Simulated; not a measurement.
# Si4B5F: from a guess to a relaxed structure, part 3 of 4

Where does this trial cell of Si4B5F go when cell and atoms are let free?

DFT PBE, scalar-relativistic, plane waves, PAW. Earlier steps stand in the parts before.

## 5. Spin check on a coarse mesh

input.yaml reads:

```yaml
crystal:
  lattice:
    - [4.7335169009, 0.0, 0.0]
    - [0.0, 4.7335169009, 0.0]
    - [0.0, 0.0, 6.8283501055]
  atoms:
    - { symbol: Si, position: [0.7406663981, 0.7406663981, 0.4154340117] }
    - { symbol: Si, position: [0.2593336019, 0.2593336019, 0.4154340117] }
    - { symbol: Si, position: [0.2593336019, 0.7406663981, 0.4154340117] }
    - { symbol: Si, position: [0.7406663981, 0.2593336019, 0.4154340117] }
    - { symbol: B, position: [0.2027852159, 0.5, 0.6819480889] }
    - { symbol: B, position: [0.7972147841, 0.5, 0.6819480889] }
    - { symbol: B, position: [0.5, 0.2027852159, 0.6819480889] }
    - { symbol: B, position: [0.5, 0.7972147841, 0.6819480889] }
    - { symbol: B, position: [0.0, 0.0, 0.2435324615] }
    - { symbol: F, position: [0.0, 0.0, 0.0460252863], spin: 1.0 }
basis:
  ecutwfc: 420
kpoints:
  mp_grid: { grid: [4, 4, 4] }
hamiltonian:
  xc: pbe
scf:
  occupations: { method: gaussian, width: 0.1 }
  lower_state_search: "off"
output:
  forces: true
  stress: true
  eigenvalues: true
  populations: true
magnetization:
  spin_polarized: true
```

Launch:

```console
$ dft run input.yaml --threads 1 --pin off --max-ram 2560MiB --backend cpu --events-out ev --progress --plain --runs-dir out
```

Log, cut to the lines that bear on the results:

```text
[...]
SCF converged after 17 iterations
Magnetization: -0.0000 μB (19.0000 up, 19.0000 down)
Absolute magnetization: 0.0000 μB (∫|ρ↑−ρ↓|, with the PAW one-centre terms)
Spin contamination: 0.0000 ħ² per cell (⟨S²⟩ above its minimum at these occupations)
[...]
Free energy (F): -4124.034882 eV
[...]
E sigma→0 (E₀):  -4124.026076 eV
Entropy (-TS):   -0.017611 eV (-1.761 meV/atom)
Fermi energy:    4.974135 eV
[...]
--- Löwdin populations: 10 sites ---
  site symbol       q [e]    m [muB]
     0     Si      3.5697    -0.0000
     1     Si      3.5697    -0.0000
     2     Si      3.5697    -0.0000
     3     Si      3.5697    -0.0000
     4      B      3.2044    -0.0000
     5      B      3.2044    -0.0000
     6      B      3.2044    -0.0000
     7      B      3.2044    -0.0000
     8      B      3.1131     0.0000
     9      F      7.2312    -0.0000
  spilling = 0.014721 (of n_electrons = 38.000000)
```

Run time: 17 s. Hardware: 1 thread of INTEL XEON PLATINUM 8581C at 2.10GHz (Emerald Rapids), shared host; peak memory 0.48 GiB.

By site:

| atom | Löwdin electrons |
| --- | --- |
| Si1 | 3.57 |
| Si2 | 3.57 |
| Si3 | 3.57 |
| Si4 | 3.57 |
| B5 | 3.20 |
| B6 | 3.20 |
| B7 | 3.20 |
| B8 | 3.20 |
| B9 | 3.11 |
| F10 | 7.23 |

The Löwdin counts miss 0.56 of the 38 electrons, which the atomic orbitals do not span, so they are no charges.

The same cell is solved with trial moments on F. The largest site moment that stays is 0.00 μB and the cell's total 0.00 μB. The workflow keeps spin only above 0.25 μB on a site, so the next run goes without spin.

## 6. Relaxation on the finer mesh

The end of the coarse run is made exact in the group found at a tolerance of 0.06 Å and reduced to its primitive cell.

input.yaml, as its differences from that of step 5:

```diff
@@ -15,3 +15,3 @@
     - { symbol: B, position: [0.0, 0.0, 0.2435324615] }
-    - { symbol: F, position: [0.0, 0.0, 0.0460252863], spin: 1.0 }
+    - { symbol: F, position: [0.0, 0.0, 0.0460252863] }
 basis:
@@ -19,3 +19,3 @@
 kpoints:
-  mp_grid: { grid: [4, 4, 4] }
+  mp_grid: { grid: [8, 8, 6] }
 hamiltonian:
@@ -24,3 +24,2 @@
   occupations: { method: gaussian, width: 0.1 }
-  lower_state_search: "off"
 output:
@@ -29,4 +28,6 @@
   eigenvalues: true
-  populations: true
-magnetization:
-  spin_polarized: true
+relax:
+  adjacent_minimum: "off"
+  f_tol: 0.01
+  max_steps: 80
+  cell: { stress_tol: 0.05 }
```

Launch:

```console
$ dft run input.yaml --threads 1 --pin off --max-ram 2560MiB --backend cpu --events-out ev --progress --plain --runs-dir out
```

Log:

```text
Warning: RAYON_NUM_THREADS=1 ignored (pool sized by the plan → 1); use --threads N
[... 10 set-up lines as earlier in the session ...]
Crystal: 10 atoms, lattice volume = 152.997 Å³
Basis set: ecut = 420 eV, 2975 PW (Γ), exchange–correlation on 64×64×96 points (8 copies of the dense FFT grid, shifted against one another)
Bands: 29, of which v1, the nominal top of the filled ones, is band 19 counted from 1 (18 counted from 0)
[... 1 set-up line as earlier in the session ...]
Space group: P4mm (ITA 99), of the structure as read, at distance tolerance 5.3e-5 Å
k-points: 60 of 384 (time reversal used)
[... 10 set-up lines as earlier in the session ...]
SCF iter   1: F=—  HF=-4124.093300 eV  |F-HF|=—  |Δ(HF+E_count)|=         —  Δρ=7.53e-3  dr2=3.37e-1  ethr=1.77e-3  ⟨swp⟩=9.3  Hψ=11347  notcnv=0  defer=6
preconditioner: auto → LDOS  [metal: Δε(μ)=0.023 eV  Ē_g=9.149 eV  σ=0.100 eV  W_gap=0.13  n_scr=28 (ndim 8)  ℏωp=18.0 eV  f_vac=0.116  D(μ)=1.86/eV (n_scr^D=6)  β→1.0]
SCF iter   2: F=—  HF=-4124.064173 eV  |F-HF|=—  |Δ(HF+E_count)|=   2.91e-2  Δρ=4.85e-3  dr2=1.66e-1  ethr=8.88e-4  ⟨swp⟩=3.1  Hψ=3895  notcnv=0  defer=165
SCF iter   3: F=—  HF=-4124.037490 eV  |F-HF|=—  |Δ(HF+E_count)|=   2.67e-2  Δρ=8.85e-4  dr2=2.81e-3  ethr=4.36e-4  ⟨swp⟩=2.9  Hψ=2853  notcnv=0  defer=165
SCF iter   4: F=—  HF=-4124.037001 eV  |F-HF|=—  |Δ(HF+E_count)|=   4.89e-4  Δρ=3.38e-4  dr2=1.53e-4  ethr=7.40e-6  ⟨swp⟩=2.0  Hψ=2611  notcnv=0  defer=165
SCF iter   5: F=—  HF=-4124.037030 eV  |F-HF|=—  |Δ(HF+E_count)|=   2.92e-5  Δρ=1.33e-4  dr2=2.35e-5  ethr=4.03e-7  ⟨swp⟩=2.0  Hψ=2723  notcnv=0  defer=165
SCF iter   6: F=—  HF=-4124.037039 eV  |F-HF|=—  |Δ(HF+E_count)|=   8.53e-6  Δρ=3.63e-5  dr2=1.58e-6  ethr=6.18e-8  ⟨swp⟩=2.0  Hψ=2833  notcnv=0  defer=165
SCF iter   7: F=—  HF=-4124.037040 eV  |F-HF|=—  |Δ(HF+E_count)|=   1.18e-6  Δρ=1.24e-5  dr2=1.96e-7  ethr=4.17e-9  ⟨swp⟩=2.0  Hψ=2727  notcnv=0  defer=165
SCF iter   8: F=-4124.037040 eV  HF=-4124.037040 eV  |F-HF|=5.07e-9  |Δ(HF+E_count)|=   5.39e-8  Δρ=3.10e-6  dr2=1.15e-8  ethr=2.63e-10  ⟨swp⟩=12.3  Hψ=9031  notcnv=0
SCF 1 converged in 8 iterations: F = -4124.037040 eV  dr2 = 1.15e-8
relax step   1: F+E_penalty+E_count = -4124.03704010 eV  Δ(F+E_penalty+E_count) = +0.000e0 eV  max|allowed force component| = 2.990e-1 eV/Å  Δτ_max = 0.0000 Å  P = -0.098 GPa  Ω = 152.997 Å³  (8 SCF iters, dr2 threshold 1.00e-7 eV, accepted)
Crystal: 10 atoms, lattice volume = 155.500 Å³
Basis set: ecut = 420 eV, 2999 PW (Γ), exchange–correlation on 64×64×96 points (8 copies of the dense FFT grid, shifted against one another)
Initial density: handed on by an earlier stage of this run
Initial wavefunctions: those handed on with the density
iter 1 solved again at ethr=1.90e-4 eV; its pass at ethr=3.10e-3 eV (dr2=7.23e-2 eV) is discarded
SCF iter   1: F=—  HF=-4124.068729 eV  |F-HF|=—  |Δ(HF+E_count)|=         —  Δρ=8.79e-3  dr2=7.30e-2  ethr=1.90e-4  ⟨swp⟩=1.2  Hψ=9826  notcnv=0
preconditioner: auto → LDOS  [metal: Δε(μ)=0.072 eV  Ē_g=9.187 eV  σ=0.100 eV  W_gap=0.39  n_scr=28 (ndim 8)  ℏωp=17.9 eV  f_vac=0.132  D(μ)=1.68/eV (n_scr^D=6)  β→1.0]
SCF iter   2: F=—  HF=-4124.065790 eV  |F-HF|=—  |Δ(HF+E_count)|=   2.94e-3  Δρ=6.42e-3  dr2=6.49e-2  ethr=1.90e-4  ⟨swp⟩=2.2  Hψ=3458  notcnv=0
SCF iter   3: F=—  HF=-4124.048345 eV  |F-HF|=—  |Δ(HF+E_count)|=   1.74e-2  Δρ=1.89e-3  dr2=3.00e-3  ethr=1.71e-4  ⟨swp⟩=2.0  Hψ=3464  notcnv=0
SCF iter   4: F=—  HF=-4124.047539 eV  |F-HF|=—  |Δ(HF+E_count)|=   8.06e-4  Δρ=2.75e-4  dr2=5.47e-5  ethr=7.90e-6  ⟨swp⟩=2.0  Hψ=2536  notcnv=0
SCF iter   5: F=—  HF=-4124.047552 eV  |F-HF|=—  |Δ(HF+E_count)|=   1.27e-5  Δρ=6.17e-5  dr2=6.83e-6  ethr=1.44e-7  ⟨swp⟩=2.1  Hψ=2587  notcnv=0
SCF iter   6: F=-4124.047552 eV  HF=-4124.047552 eV  |F-HF|=1.18e-8  |Δ(HF+E_count)|=   1.65e-7  Δρ=1.45e-5  dr2=3.94e-7  ethr=2.63e-9  ⟨swp⟩=10.3  Hψ=9551  notcnv=0
SCF 2 converged in 6 iterations: F = -4124.047552 eV  dr2 = 3.94e-7
relax step   2: F+E_penalty+E_count = -4124.04755163 eV  Δ(F+E_penalty+E_count) = -1.051e-2 eV  max|allowed force component| = 3.567e-1 eV/Å  Δτ_max = 0.0577 Å  P = -0.092 GPa  Ω = 155.500 Å³  energy of the carried Pulay correction = -2.368e-3 eV  (6 SCF iters, dr2 threshold 1.00e-6 eV, accepted)
Crystal: 10 atoms, lattice volume = 162.582 Å³
Basis set: ecut = 420 eV, 3185 PW (Γ), exchange–correlation on 64×64×96 points (8 copies of the dense FFT grid, shifted against one another)
iter 1 solved again at ethr=2.02e-3 eV; its pass at ethr=3.10e-3 eV (dr2=7.69e-1 eV) is discarded
SCF iter   1: F=—  HF=-4124.316180 eV  |F-HF|=—  |Δ(HF+E_count)|=         —  Δρ=2.80e-2  dr2=7.84e-1  ethr=2.02e-3  ⟨swp⟩=1.2  Hψ=10432  notcnv=0
preconditioner: auto → LDOS  [metal: Δε(μ)=0.055 eV  Ē_g=9.256 eV  σ=0.100 eV  W_gap=0.30  n_scr=28 (ndim 8)  ℏωp=17.5 eV  f_vac=0.193  D(μ)=1.58/eV (n_scr^D=6)  β→1.0]
SCF iter   2: F=—  HF=-4124.217091 eV  |F-HF|=—  |Δ(HF+E_count)|=   9.91e-2  Δρ=1.50e-2  dr2=5.46e-1  ethr=2.02e-3  ⟨swp⟩=3.1  Hψ=4487  notcnv=0  defer=2
SCF iter   3: F=—  HF=-4124.069531 eV  |F-HF|=—  |Δ(HF+E_count)|=   1.48e-1  Δρ=5.29e-3  dr2=3.90e-2  ethr=1.44e-3  ⟨swp⟩=3.0  Hψ=3815  notcnv=0  defer=160
SCF iter   4: F=—  HF=-4124.059845 eV  |F-HF|=—  |Δ(HF+E_count)|=   9.69e-3  Δρ=9.78e-4  dr2=7.88e-4  ethr=1.03e-4  ⟨swp⟩=2.1  Hψ=2651  notcnv=0  defer=160
SCF iter   5: F=—  HF=-4124.060048 eV  |F-HF|=—  |Δ(HF+E_count)|=   2.03e-4  Δρ=4.19e-4  dr2=2.69e-4  ethr=2.07e-6  ⟨swp⟩=2.0  Hψ=2876  notcnv=0  defer=160
SCF iter   6: F=—  HF=-4124.060010 eV  |F-HF|=—  |Δ(HF+E_count)|=   3.87e-5  Δρ=6.70e-5  dr2=4.46e-6  ethr=7.07e-7  ⟨swp⟩=2.0  Hψ=2622  notcnv=0  defer=160
SCF iter   7: F=-4124.060016 eV  HF=-4124.060016 eV  |F-HF|=8.68e-7  |Δ(HF+E_count)|=   6.02e-6  Δρ=2.32e-5  dr2=7.14e-7  ethr=2.63e-9  ⟨swp⟩=13.3  Hψ=10228  notcnv=0
the search or the solves at the SCF's close seem to have found levels that the self-consistency loop had missed (the run counts 1). By its estimate they hold under 1e-12 electrons; where the run keeps them, the occupations were computed again with them
SCF 3 converged in 7 iterations: F = -4124.060016 eV  dr2 = 7.14e-7
relax step   3: F+E_penalty+E_count = -4124.06001643 eV  Δ(F+E_penalty+E_count) = -1.246e-2 eV  max|allowed force component| = 5.981e-1 eV/Å  Δτ_max = 0.1949 Å  P = +0.820 GPa  Ω = 162.582 Å³  energy of the carried Pulay correction = -8.867e-3 eV  (7 SCF iters, dr2 threshold 1.00e-6 eV, accepted)
[... from here on, the SCF cycles and remarks between the steps are left out ...]
relax step   4: F+E_penalty+E_count = -4124.06421482 eV  Δ(F+E_penalty+E_count) = -4.198e-3 eV  max|allowed force component| = 4.106e-1 eV/Å  Δτ_max = 0.0171 Å  P = -0.208 GPa  Ω = 163.612 Å³  energy of the carried Pulay correction = -9.789e-3 eV  (6 SCF iters, dr2 threshold 1.00e-6 eV, accepted)
relax step   5: F+E_penalty+E_count = -4124.07508174 eV  Δ(F+E_penalty+E_count) = -1.087e-2 eV  max|allowed force component| = 1.122e-1 eV/Å  Δτ_max = 0.0555 Å  P = -0.160 GPa  Ω = 161.430 Å³  energy of the carried Pulay correction = -7.830e-3 eV  (6 SCF iters, dr2 threshold 1.00e-6 eV, accepted)
relax step   6: F+E_penalty+E_count = -4124.07699400 eV  Δ(F+E_penalty+E_count) = -1.912e-3 eV  max|allowed force component| = 6.190e-2 eV/Å  Δτ_max = 0.0103 Å  P = +0.035 GPa  Ω = 161.118 Å³  energy of the carried Pulay correction = -7.549e-3 eV  (5 SCF iters, dr2 threshold 7.87e-7 eV, accepted)
relax step   7: F+E_penalty+E_count = -4124.07792752 eV  Δ(F+E_penalty+E_count) = -9.335e-4 eV  max|allowed force component| = 1.168e-2 eV/Å  Δτ_max = 0.0093 Å  P = +0.003 GPa  Ω = 160.507 Å³  energy of the carried Pulay correction = -6.994e-3 eV  (6 SCF iters, dr2 threshold 2.40e-7 eV, accepted)
relax step   8: F+E_penalty+E_count = -4124.07865025 eV  Δ(F+E_penalty+E_count) = -7.227e-4 eV  max|allowed force component| = 8.473e-3 eV/Å  Δτ_max = 0.0111 Å  P = +0.006 GPa  Ω = 159.836 Å³  energy of the carried Pulay correction = -6.383e-3 eV  (7 SCF iters, dr2 threshold 8.53e-9 eV, accepted)
relax step   9: F+E_penalty+E_count = -4124.08677835 eV  Δ(F+E_penalty+E_count) = -8.128e-3 eV  max|allowed force component| = 8.101e-3 eV/Å  Δτ_max = 0.0000 Å  P = +0.094 GPa  Ω = 159.836 Å³  stress off target by 1.00e-1 GPa  SCF on the basis re-selected at this cell (its energy is not comparable with the rows above)  (7 SCF iters)
relax step  10: F+E_penalty+E_count = -4124.08600871 eV  Δ(F+E_penalty+E_count) = +7.696e-4 eV  max|allowed force component| = 1.621e-2 eV/Å  Δτ_max = 0.0300 Å  P = +0.034 GPa  Ω = 161.707 Å³  energy of the carried Pulay correction = -1.572e-3 eV  (7 SCF iters, dr2 threshold 2.50e-8 eV, accepted)
relax step  11: F+E_penalty+E_count = -4124.08510476 eV  Δ(F+E_penalty+E_count) = +9.039e-4 eV  max|allowed force component| = 1.400e-2 eV/Å  Δτ_max = 0.0195 Å  P = +0.015 GPa  Ω = 162.903 Å³  energy of the carried Pulay correction = -2.636e-3 eV  (7 SCF iters, dr2 threshold 1.64e-8 eV, accepted)
relax step  12: F+E_penalty+E_count = -4124.08503954 eV  Δ(F+E_penalty+E_count) = +6.522e-5 eV  max|allowed force component| = 5.102e-3 eV/Å  Δτ_max = 0.0006 Å  P = -0.008 GPa  Ω = 162.976 Å³  energy of the carried Pulay correction = -2.705e-3 eV  (5 SCF iters, dr2 threshold 1.23e-8 eV, accepted)
iter 1 solved again at ethr=1.28e-6 eV; its pass at ethr=3.10e-3 eV (dr2=4.87e-4 eV) is discarded
SCF iter   1: F=—  HF=-4124.087710 eV  |F-HF|=—  |Δ(HF+E_count)|=         —  Δρ=9.97e-5  dr2=1.61e-6  ethr=1.28e-6  ⟨swp⟩=3.3  Hψ=15798  notcnv=0
eigensolver tolerance schedule: the retry pair's looser diagonalisation over-reported the residual by 302.12 of it (diagonalisation noise at 0.14 of the residual, at the tolerance the schedule requests for it); recorded, not acted on — ethr = c·dr2/N_el stays at c = 1.0e-1
SCF iter   2: F=—  HF=-4124.088068 eV  |F-HF|=—  |Δ(HF+E_count)|=   3.59e-4  Δρ=4.72e-5  dr2=2.06e-6  ethr=4.23e-9  ⟨swp⟩=3.1  Hψ=3773  notcnv=0
SCF iter   3: F=—  HF=-4124.088067 eV  |F-HF|=—  |Δ(HF+E_count)|=   1.54e-6  Δρ=2.19e-5  dr2=4.74e-7  ethr=4.23e-9  ⟨swp⟩=2.0  Hψ=2840  notcnv=0
SCF iter   4: F=—  HF=-4124.088068 eV  |F-HF|=—  |Δ(HF+E_count)|=   8.93e-7  Δρ=5.75e-6  dr2=3.04e-8  ethr=1.25e-9  ⟨swp⟩=2.0  Hψ=2512  notcnv=0
SCF iter   5: F=—  HF=-4124.088068 eV  |F-HF|=—  |Δ(HF+E_count)|=   9.12e-8  Δρ=8.70e-7  dr2=7.90e-10  ethr=8.01e-11  ⟨swp⟩=2.0  Hψ=2764  notcnv=0
SCF iter   6: F=-4124.088068 eV  HF=-4124.088068 eV  |F-HF|=1.36e-11  |Δ(HF+E_count)|=   3.04e-9  Δρ=1.11e-7  dr2=1.55e-11  ethr=1.00e-12  ⟨swp⟩=5.6  Hψ=9116  notcnv=0
SCF 13 converged in 6 iterations: F = -4124.088068 eV  dr2 = 1.55e-11
relax step  13: F+E_penalty+E_count = -4124.08806772 eV  Δ(F+E_penalty+E_count) = -3.028e-3 eV  max|allowed force component| = 5.491e-3 eV/Å  Δτ_max = 0.0000 Å  P = +0.003 GPa  Ω = 162.976 Å³  stress off target by 1.58e-2 GPa  SCF on the basis re-selected at this cell (its energy is not comparable with the rows above)  (6 SCF iters)
basis re-selected at this cell: Δ(F+E_penalty+E_count) = -3.028e-3 eV, ΔP = +0.011 GPa vs the last step (what re-selecting the basis moved, of the pressure what is left beyond the Pulay correction that the steps carried, after the strain that the cell walked since its last selection, with what the two solves' SCF thresholds leave and, on support functions, any second-order correction that the steps lacked; it is no measure of the basis error at this ecutwfc). This SCF's stress stands 1.58e-2 GPa from its target on what of the cell is left free (relax.cell.stress_tol is 5.00e-2 GPa) and its largest allowed force component is 5.49e-3 eV/Å (relax.f_tol is 1.00e-2 eV/Å): within both
SCF converged after 6 iterations
Free energy (F): -4124.088068 eV
Harris-Foulkes:  -4124.088068 eV  (|F-HF|=1.36e-11)
Internal energy: -4124.081354 eV  (E = F + TS)
E sigma→0 (E₀):  -4124.084711 eV
Entropy (-TS):   -0.006714 eV (-0.671 meV/atom)
Fermi energy:    4.447633 eV
--- Per-component energies (eV) ---
  E_band       = -104.365329
  E_kinetic    = 601.686156
  E_local      = -1628.679153  (includes V_loc(G=0)·N_el)
  E_nonlocal   = 236.614333
  E_hartree    = 625.242485
  E_xc         = -457.855045
  E_vxc        = -475.562176  (∫ρ·V_xc dr)
  E_paw        = -2644.237040  (= ΣΔE_a)
  E_vpaw       = -88.911458  (= ΣTr[D̂ρ^β])
  E_aug_tail   = 0.002073  (compensation charges beyond the density's cutoff)
  E_ewald      = -856.855164
  E_smearing   = -0.006714  (= −TS)
  E_closure    = -0.000000  (closes the sum)
  Σ components = -4124.088068   (vs F -4124.088068, Δ=0.00e0)
--- Forces (eV/Å), atoms counted from 1 ---
  atom   1  Si     0.00198756     0.00198756     0.00008770
  atom   2  Si    -0.00198756    -0.00198756     0.00008770
  atom   3  Si    -0.00198756     0.00198756     0.00008770
  atom   4  Si     0.00198756    -0.00198756     0.00008770
  atom   5  B     -0.00091837     0.00000000    -0.00123046
  atom   6  B      0.00091837     0.00000000    -0.00123046
  atom   7  B      0.00000000    -0.00091837    -0.00123046
  atom   8  B      0.00000000     0.00091837    -0.00123046
  atom   9  B      0.00000000    -0.00000000    -0.00092793
  atom  10  F      0.00000000     0.00000000     0.00548973
  max |Σ_I F_I| component: 9.27e-6 eV/Å
--- Stress (GPa, compression-positive) ---
       -0.003275       0.000000      -0.000000
        0.000000      -0.003275      -0.000000
       -0.000000       0.000000       0.015815
  P = ⅓ Tr σ = 0.0031 GPa (0.031 kbar)
--- Band table (eV; the first three rows and the last of 60) ---
  k-point 0: bands = ["-21.3138", "-10.3583", "-6.4732", "-4.7109", "-4.7109", "-4.0709", "-3.8762", "-3.2422", "-2.4130", "-2.4130", "-0.3364", "-0.1450", "-0.1450", "0.6582", "0.7847", "1.5241", "1.6191", "1.6191", "5.2684", "5.6197", "5.6197", "5.7733", "6.0128", "6.2197", "6.8463", "6.8463", "8.2787", "10.1268", "10.3002"]
  k-point 1: bands = ["-21.3137", "-10.3588", "-6.4652", "-4.7090", "-4.7090", "-4.0705", "-3.9073", "-3.2320", "-2.4217", "-2.4217", "-0.3270", "-0.1331", "-0.1331", "0.6524", "0.8339", "1.5246", "1.6145", "1.6145", "5.2448", "5.6194", "5.6194", "5.8062", "5.9294", "6.2150", "6.8649", "6.8649", "8.0002", "10.2798", "10.2798"]
  k-point 2: bands = ["-21.3137", "-10.3600", "-6.4489", "-4.7051", "-4.7051", "-4.0695", "-3.9667", "-3.2140", "-2.4390", "-2.4390", "-0.3113", "-0.1093", "-0.1093", "0.6410", "0.9408", "1.5256", "1.6051", "1.6051", "5.1691", "5.6196", "5.6196", "5.7755", "5.8739", "6.2057", "6.9015", "6.9015", "7.6707", "10.2399", "10.2399"]
  k-point 59: bands = ["-21.3118", "-7.9674", "-7.5605", "-7.2292", "-7.2292", "-4.0338", "-3.1357", "-3.1357", "-2.6617", "-1.1635", "-1.1635", "-0.8264", "1.7388", "1.7388", "2.6403", "2.6513", "3.1130", "3.1130", "4.4188", "4.4188", "5.0423", "5.5902", "6.0613", "7.4474", "8.0663", "8.0663", "8.6356", "9.6067", "9.6067"]
--- Relaxed structure (11 steps of the walk, 11 accepted, 2 SCFs on fresh bases) ---
  F+E_penalty+E_count = -4124.08806772 eV   max|allowed force component| = 5.491e-3 eV/Å   (the final SCF, on the basis selected at the relaxed cell)
  cell:  # Å, volume = 162.9761 Å³
    - [4.766238038206086, 2.221174162107309e-33, 4.930253291030445e-17]
    - [2.3809708644171876e-33, 4.766238038206086, 1.1633199928159145e-32]
    - [7.112152820992049e-17, 1.6781510158259862e-32, 7.174181127842614]
  atoms:
    - { symbol: Si, position: [0.7368752204537854, 0.7368752204537854, 0.41448101225756534] }
    - { symbol: Si, position: [0.2631247795462147, 0.2631247795462147, 0.41448101225756534] }
    - { symbol: Si, position: [0.2631247795462147, 0.7368752204537854, 0.41448101225756534] }
    - { symbol: Si, position: [0.7368752204537854, 0.2631247795462147, 0.41448101225756534] }
    - { symbol: B, position: [0.19698739978802196, 0.5, 0.6670571006839071] }
    - { symbol: B, position: [0.8030126002119781, 0.5, 0.6670571006839071] }
    - { symbol: B, position: [0.5, 0.19698739978802196, 0.6670571006839071] }
    - { symbol: B, position: [0.5, 0.8030126002119781, 0.6670571006839071] }
    - { symbol: B, position: [7.811632620300992e-18, 7.744682595343918e-20, 0.2715752124101149] }
    - { symbol: F, position: [9.854943238484359e-18, 7.744682595344067e-20, 0.08135848602399409] }
```

It took 3.6 min on 1 thread of INTEL XEON PLATINUM 8581C at 2.10GHz (Emerald Rapids), shared host; peak memory 0.58 GiB.

Step by step:

```csv
step,energy from step 1 (eV/cell),largest force component (eV/Å),pressure (GPa),volume (Å³)
1,0.0000,0.2990,-0.10,153.00
2,-0.0105,0.3567,-0.09,155.50
3,-0.0230,0.5981,0.82,162.58
4,-0.0272,0.4106,-0.21,163.61
5,-0.0380,0.1122,-0.16,161.43
6,-0.0400,0.0619,0.03,161.12
7,-0.0409,0.0117,0.00,160.51
8,-0.0416,0.0085,0.01,159.84
9,-0.0497,0.0081,0.09,159.84
10,-0.0490,0.0162,0.03,161.71
11,-0.0481,0.0140,0.02,162.90
12,-0.0480,0.0051,-0.01,162.98
13,-0.0510,0.0055,0.00,162.98
```

Step 1 is the start. Steps 9, 13 each repeat the geometry before them on a plane-wave basis chosen anew, so the energy can jump there without any move.

|  | before | after | change |
| --- | --- | --- | --- |
| a (Å) | 4.734 | 4.766 | +0.7 % |
| b (Å) | 4.734 | 4.766 | +0.7 % |
| c (Å) | 6.828 | 7.174 | +5.1 % |
| volume (Å³/atom) | 15.30 | 16.30 | +6.5 % |
| shortest distance (Å) | 1.349 | 1.365 | +1.2 % |
| space group (0.01 Å) | P4mm | P4mm | same |

The run keeps the 8 symmetry operations of the start, so it could not have lowered the symmetry.

(Continued in part 4 of 4.)
